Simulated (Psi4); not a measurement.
# CH6AlNO (SMILES [CH3][Al]([NH2])[OH]): wB97X-V/6-31G(d) (spherical functions)

Aim: the energy change on altering one bond length of CH6AlNO at wB97X-V/6-31G* (spherical functions), from 2 runs. 

The calculation is run with Psi4 1.11.

2 further runs of the same task are left out: 2 set aside as unsound or not needed.

## (1) The molecule

CH6AlNO: 10 atoms, total charge 0, spin state singlet. SMILES: `[CH3][Al]([NH2])[OH]`. The coordinates come from a PBE0-D4/def2-TZVP relaxation. This is one conformer, not always the lowest.

Bond lengths: C1–Al2 1.941 Å, Al2–N3 1.771 Å, Al2–O4 1.701 Å, C1–H5 1.094 Å, C1–H6 1.094 Å, C1–H7 1.093 Å, N3–H8 1.007 Å, N3–H9 1.006 Å, O4–H10 0.955 Å. Some angles: C1–Al2–N3 121.8°, C1–Al2–O4 118.1°, N3–Al2–O4 120.1°, Al2–C1–H5 111.0°, Al2–C1–H6 110.9°, Al2–C1–H7 112.4°, Al2–N3–H8 123.8°, Al2–N3–H9 126.3°, Al2–O4–H10 124.7°, H5–C1–H6 106.7°.

## (2) A single-point energy at wB97X-V/6-31G(d) (spherical functions)

Input file job.json:

```json
{
 "schema_name": "qcschema_input",
 "schema_version": 1,
 "molecule": {
  "schema_name": "qcschema_molecule",
  "schema_version": 2,
  "symbols": ["C", "Al", "N", "O", "H", "H", "H", "H", "H", "H"],
  "geometry": [-2.37406293, 2.00197586, -0.15098912, 0.68049038, -0.02229877, -0.29082885, 0.94013875, -2.93550056, 1.33565842, 3.14790578, 1.07997848, -2.03032175, -3.07609619, 2.41299129, -2.05091976, -2.0119914, 3.82404979, 0.75570148, -3.88905636, 1.0688291, 0.89705299, -0.45315632, -3.68647772, 2.39201533, 2.45910061, -4.0799187, 1.35965795, 4.73357497, 0.2394283, -2.21116854],
  "molecular_charge": 0,
  "molecular_multiplicity": 1,
  "fix_symmetry": "c1",
  "fix_com": true,
  "fix_orientation": true
 },
 "driver": "energy",
 "model": {
  "method": "wb97x-v",
  "basis": "6-31G*"
 },
 "keywords": {
  "puream": true,
  "e_convergence": 1e-09,
  "d_convergence": 1e-08,
  "scf_type": "pk",
  "dft_radial_points": 99,
  "dft_spherical_points": 590
 }
}
```

Run with:

```bash
$ psi4 --qcschema job.json -n 1 --memory 2200MB
```

stdout:

```text
[...]
  Running in c1 symmetry.
[...]
  Nuclear repulsion =  157.806078960589048
[...]
  Multiplicity = 1
[...]
  Nalpha       = 20
  Nbeta        = 20
[...]
    Number of basis functions: 72
[...]
   @RKS iter   1:  -413.69793222228049   -8.11427e-01   1.31628e-02 ADIIS/DIIS
[...]
   @RKS iter  12:  -414.09069947827476   -7.95808e-13   1.59665e-09 DIIS
[...]
    Orbital Energies [Eh]
    ---------------------
    Doubly Occupied:
       1A    -56.027964     2A    -19.191008     3A    -14.376967
       4A    -10.234963     5A     -4.213237     6A     -2.761163
       7A     -2.756070     8A     -2.753821     9A     -1.078461
      10A     -0.941299    11A     -0.794465    12A     -0.593957
      13A     -0.575217    14A     -0.517741    15A     -0.487414
      16A     -0.484219    17A     -0.417795    18A     -0.408315
      19A     -0.388779    20A     -0.346427
[...]
  @RKS Final Energy:  -414.09069947827476
   => Energetics <=
    Nuclear Repulsion Energy =            157.8060789605890477
    One-Electron Energy =                -884.9703192525569193
    Two-Electron Energy =                 342.9182244094886300
    DFT Exchange-Correlation Energy =     -30.0080118014033701
    Empirical Dispersion Energy =           0.0000000000000000
    VV10 Nonlocal Energy =                  0.1633282056078821
    Total Energy =                       -414.0906994782747574
[...]
 Multipole Moments:
 ------------------------------------------------------------------------------------
     Multipole            Electronic (a.u.)      Nuclear  (a.u.)        Total (a.u.)
 ------------------------------------------------------------------------------------
 L = 1.  Multiply by 2.5417464519 to convert [e a0] to [Debye]
 Dipole X            :        -23.9352460           24.1285902            0.1933441
 Dipole Y            :         -0.3048975           -0.4078029           -0.7127003
 Dipole Z            :         10.7835475          -10.4373354            0.3462121
 Magnitude           :                                                    0.8155897
[...]
```

The result, in JSON:

```text
{
 "driver": "energy",
 "model": {
  "method": "wb97x-v",
  "basis": "6-31G*"
 },
 "success": true,
 "return_result": -414.09069947827476,
 "properties": {
  "calcinfo_nbasis": 72,
  "calcinfo_nmo": 72,
  "calcinfo_nalpha": 20,
  "calcinfo_nbeta": 20,
  "calcinfo_natom": 10,
  "nuclear_repulsion_energy": 157.80607896058905,
  "return_energy": -414.09069947827476,
  "scf_one_electron_energy": -884.9703192525569,
  "scf_two_electron_energy": 342.91822440948863,
  "scf_vv10_energy": 0.16332820560788214,
  "scf_xc_energy": -30.00801180140337,
  "scf_dipole_moment": [0.19334412395900102, -0.7127003486160975, 0.34621210511923906],
  "scf_total_energy": -414.09069947827476,
  "scf_iterations": 12
 }
}
```

Wall time 2.4 min (1 thread of Intel Xeon 6975P-C (Granite Rapids), shared host); peak memory 1.3 GiB.

## (3) The distorted shape at the same level

Input file calc.py:

```python
import psi4

psi4.set_memory(2200000000)
psi4.set_num_threads(1)
psi4.set_output_file('run.log', False)

molecule = psi4.geometry("""
0 1
C     -0.959111     0.885407     0.724389
Al     0.657289    -0.185793     0.650389
N      0.794689    -1.727393     1.511089
O      1.962989     0.397507    -0.270111
H     -1.627800     1.276900    -1.085300
H     -0.767511     1.849607     1.204189
H     -1.760811     0.391607     1.278989
H      0.057389    -2.124793     2.070089
H      1.598489    -2.332993     1.523789
H      2.802089    -0.047293    -0.365811
units angstrom
symmetry c1
no_reorient
no_com
""")

psi4.set_options({
    'basis': '6-31G*',
    'puream': True,
    'e_convergence': 1e-09,
    'd_convergence': 1e-08,
    'scf_type': 'pk',
    'dft_radial_points': 99,
    'dft_spherical_points': 590,
})

energy_value = psi4.energy('wb97x-v', molecule=molecule)
print(f'wb97x-v energy: {energy_value:.10f} Eh')
```

Run with:

```bash
$ python calc.py
```

run.log:

```text
[...]
  Running in c1 symmetry.
[...]
  Nuclear repulsion =  155.451656528048090
[...]
  Multiplicity = 1
[...]
  Nalpha       = 20
  Nbeta        = 20
[...]
    Number of basis functions: 72
[...]
   @RKS iter   1:  -413.48863288221952   -9.06663e-01   1.36038e-02 ADIIS/DIIS
[...]
   @RKS iter  13:  -413.95919133405710   -2.10321e-12   2.26478e-09 DIIS
[...]
    Orbital Energies [Eh]
    ---------------------
    Doubly Occupied:
       1A    -56.037890     2A    -19.193113     3A    -14.383719
       4A    -10.298778     5A     -4.222625     6A     -2.770523
       7A     -2.765426     8A     -2.763392     9A     -1.080495
      10A     -0.947650    11A     -0.781133    12A     -0.596478
      13A     -0.581355    14A     -0.523895    15A     -0.502322
      16A     -0.423498    17A     -0.418172    18A     -0.409946
      19A     -0.362766    20A     -0.350456
[...]
  @RKS Final Energy:  -413.95919133405710
   => Energetics <=
    Nuclear Repulsion Energy =            155.4516565280480904
    One-Electron Energy =                -879.9501543130844539
    Two-Electron Energy =                 340.2552789395456898
    DFT Exchange-Correlation Energy =     -29.8792500236537464
    Empirical Dispersion Energy =           0.0000000000000000
    VV10 Nonlocal Energy =                  0.1632775350872983
    Total Energy =                       -413.9591913340570954
[...]
 Multipole Moments:
 ------------------------------------------------------------------------------------
     Multipole            Electronic (a.u.)      Nuclear  (a.u.)        Total (a.u.)
 ------------------------------------------------------------------------------------
 L = 1.  Multiply by 2.5417464519 to convert [e a0] to [Debye]
 Dipole X            :        -45.6926365           46.0312170            0.3385805
 Dipole Y            :         12.4136897          -13.2309685           -0.8172788
 Dipole Z            :        -48.1034535           48.8382162            0.7347627
 Magnitude           :                                                    1.1499816
[...]
```

On the terminal:

```text
wb97x-v energy: -413.9591913341 Eh
```

It took 2.5 min on 1 thread of Intel Xeon 6975P-C (Granite Rapids), shared host; peak memory 1.2 GiB.

## (4) Summary of results

Level: wB97X-V/6-31G* (spherical functions).

```
                                                         quantity          value
                                        first shape: total energy  -414.09070 Eh
                                       first shape: dipole moment         2.07 D
                                         first shape: HOMO energy       -9.43 eV
                                         first shape: LUMO energy        2.57 eV
                                       first shape: HOMO–LUMO gap       11.99 eV
                                    distorted shape: total energy  -413.95919 Eh
                                   distorted shape: dipole moment         2.92 D
                                     distorted shape: HOMO energy       -9.54 eV
                                     distorted shape: LUMO energy        0.68 eV
                                   distorted shape: HOMO–LUMO gap       10.22 eV
energy change with the C1–H5 bond stretched from 1.094 to 1.969 Å       3.579 eV
```

What this shows: With the C1–H5 bond stretched from 1.094 to 1.969 Å the energy rises by 3.58 eV (83 kcal/mol). The first shape isn't relaxed at this level, so the change isn't measured from a minimum.
